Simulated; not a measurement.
# CrSBr (Pmmn): which magnetic order lies lowest

An exercise on one series of results from a longer session: the logs are not shown, and one member is left open.

Method: DFT PBE, scalar-relativistic, plane waves, PAW.

The runs add the D3(BJ) dispersion term to the functional named.

## The starting structure

It takes space group Pmmn (No. 59, orthorhombic). The conventional cell has a = 3.513 Å, b = 4.691 Å, c = 7.918 Å, α = 90.00°, β = 90.00°, γ = 90.00°. Cr (site symmetry mm2) has 4 S at 2.38 to 2.39 Å and 2 Br at 2.50 Å as nearest neighbours. Around S (site symmetry mm2) lie 4 Cr at 2.38 to 2.39 Å. Br (site symmetry mm2) has 2 Cr at 2.50 Å as nearest neighbours.

Coordinates:

```
CELL_PARAMETERS angstrom
3.51276 0.00000 0.00000
0.00000 4.69102 0.00000
0.00000 0.00000 7.91778
ATOMIC_POSITIONS crystal
Cr 0.50000 0.00000 0.87136
Cr 0.00000 0.50000 0.12864
S 0.50000 0.50000 0.92642
S 0.00000 0.00000 0.07358
Br 0.00000 0.00000 0.64657
Br 0.50000 0.50000 0.35343
```

An earlier run at PBE left this cell at 21.745 Å³/atom and -0.01 GPa (8×6×4 mesh).

Set-up of the first run:

The input, input.yaml:

```yaml
crystal:
  lattice:
    - [3.5127626941, 0.0, 0.0]
    - [0.0, 4.6910171138, 0.0]
    - [0.0, 0.0, 7.9177810952]
  atoms:
    - { symbol: Cr, position: [0.5, 0.0, 0.871358361], spin: 3.0 }
    - { symbol: Cr, position: [0.0, 0.5, 0.128641639], spin: -3.0 }
    - { symbol: S, position: [0.5, 0.5, 0.9264180153] }
    - { symbol: S, position: [0.0, 0.0, 0.0735819847] }
    - { symbol: Br, position: [0.0, 0.0, 0.6465669243] }
    - { symbol: Br, position: [0.5, 0.5, 0.3534330757] }
basis:
  ecutwfc: 420
  ecutrho_ratio: 4
kpoints:
  mp_grid: { grid: [8, 6, 4] }
hamiltonian:
  xc: pbe
  dispersion: d3bj
scf:
  occupations: { method: gaussian, width: 0.05 }
  lower_state_search: "off"
output:
  forces: true
  stress: true
  eigenvalues: true
  populations: true
magnetization:
  spin_polarized: true
```

On the command line:

```console
dft run input.yaml --threads 4 --pin off --max-ram 10240MiB --backend cpu --events-out ev --progress --plain --runs-dir out
```

Steps of the session up to this table: Antiferromagnetic, in the cell as typed; Ferromagnetic, larger cell; Antiferromagnetic, propagation vector (0, 0, 1/2); No spin polarisation.

One of the session's tables, all rows but one given; the rest of the session is left out.

```
                                            order  above the lowest (meV/atom)  largest moment (μB)  gap on the mesh (eV)
                                    ferromagnetic                            ?                    ?                     ?
          antiferromagnetic, in the cell as typed                         18.4                 2.59                  0.61
antiferromagnetic, propagation vector (0, 0, 1/2)                          0.0                 2.68                  0.54
                             no spin polarisation                        464.9                 0.00                  0.00
```

Q: Estimate the row for ferromagnetic from the others.

The run gave: above the lowest (meV/atom): 0.1; largest moment (μB): 2.68; gap on the mesh (eV): 0.34. In the column «above the lowest (meV/atom)» it lies between antiferromagnetic, propagation vector (0, 0, 1/2) (0.0) and antiferromagnetic, in the cell as typed (18.4).

The first row is the run of the earlier session that started with parallel moments (-2355.4479 eV/atom). A larger cell is measured against the parallel state in that same cell where that was run, so that mesh errors cancel.

The work goes on in this order: antiferromagnetic, propagation vector (0, 0, 1/2), the lowest.

To keep in mind: Only these orders were tried, at zero temperature; the one found in experiment may not be among them. Warnings in the runs' records: dispersion switch in reach, relaxed geometry near dispersion switch.

Wall-clock times with 6 to 12 atoms in the input, where recorded: PBE+D3(BJ) single point (4 runs), 2.6 to 18 s each; PBE+D3(BJ) cell relaxation (2 runs), 30 to 57 s each. They ran on 4 threads of Intel Xeon Platinum 8488C (Sapphire Rapids). The times give a sense of scale, and aren't a controlled comparison. The hosts were shared, and the program was a development build.
